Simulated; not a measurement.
# Pt: the cost of one run

Computed with the Python package of the program. The levels of theory stand in the script.

### 1 The system

Symmetry: Fm-3m, No. 225, cubic system. The conventional cell has a = 3.922 Å, b = 3.922 Å, c = 3.922 Å, α = 90.00°, β = 90.00°, γ = 90.00°. Pt (site symmetry m-3m) is surrounded by 12 Pt at 2.77 Å.

pt.xyz, read by the script:

```xyz
1
Lattice="0.0 1.9609 1.9609 1.9609 0.0 1.9609 1.9609 1.9609 0.0" Properties=species:S:1:pos:R:3 pbc="T T T"
Pt    0.00000000    0.00000000    0.00000000
```

### 2 The script

Input file pt.py:

```python
# -*- coding: utf-8 -*-
'''Relaxed cell of Pt under several functionals.'''

from dataclasses import dataclass

import dft as az
import numpy as np


@dataclass(frozen=True)
class Options:
    kmesh: tuple[int, ...] = (13, 13, 13)
    smearing: str = 'cold'
    scf_tol: float = 1e-09
    force_tol: float = 0.03


opts = Options()

def edges_and_angles(cell):
    cell = np.asarray(cell)
    a, b, c = np.linalg.norm(cell, axis=1)
    cosines = cell[1] @ cell[2] / (b * c), cell[0] @ cell[2] / (a * c), cell[0] @ cell[1] / (a * b)
    return (a, b, c, *np.degrees(np.arccos(cosines)))

system = az.Crystal.from_extxyz('pt.xyz')

base = system.calculation()
base = base.kpoints(mesh=opts.kmesh).occupations(opts.smearing)
base = base.scf(tolerance=opts.scf_tol).relax(cell=True, force_tolerance=opts.force_tol)

levels = [('pbe', 'none'), ('rpbe', 'none'), ('r2scan', 'd4'), ('pbe', 'd4')]
print('level            a       b       c    alpha   beta  gamma  V/atom  steps')
for name, dispersion in levels:
    seen = []
    run = base.functional(name, dispersion=dispersion).session().plan()
    result = run.execute(on_event=lambda e: seen.append(e) if e['event'] == 'relax_step' else None)
    cell = result.lattice.cell_ang
    label = name if dispersion == 'none' else f'{name}+{dispersion}'
    print('{:13s} {:7.4f} {:7.4f} {:7.4f} {:6.2f} {:6.2f} {:6.2f}'.format(label, *edges_and_angles(cell)), f'{abs(np.linalg.det(cell)) / len(result.lattice.sites):7.3f} {len(seen):5d}')
```

### 3 The input behind the calls

The package turns the script's settings into the engine's input (first run):

```yaml
crystal:
  lattice:
    - [0.0, 1.9609, 1.9609]
    - [1.9609, 0.0, 1.9609]
    - [1.9609, 1.9609, 0.0]
  atoms:
    - { symbol: Pt, position: [0.0, 0.0, 0.0] }
kpoints:
  mp_grid:
    grid: [13, 13, 13]
hamiltonian:
  xc: pbe
  dispersion: none
scf:
  convergence:
    dr2_threshold: 1.0e-09
  occupations:
    method: cold
relax:
  f_tol: 0.03
  cell: {}
```

### 4 Running it

Started as:

```console
$ python pt.py
```

Q: Estimate wall time and peak memory on 1 thread of Arm Neoverse V1, shared host.

About 32 s, with a peak of 0.44 GiB.
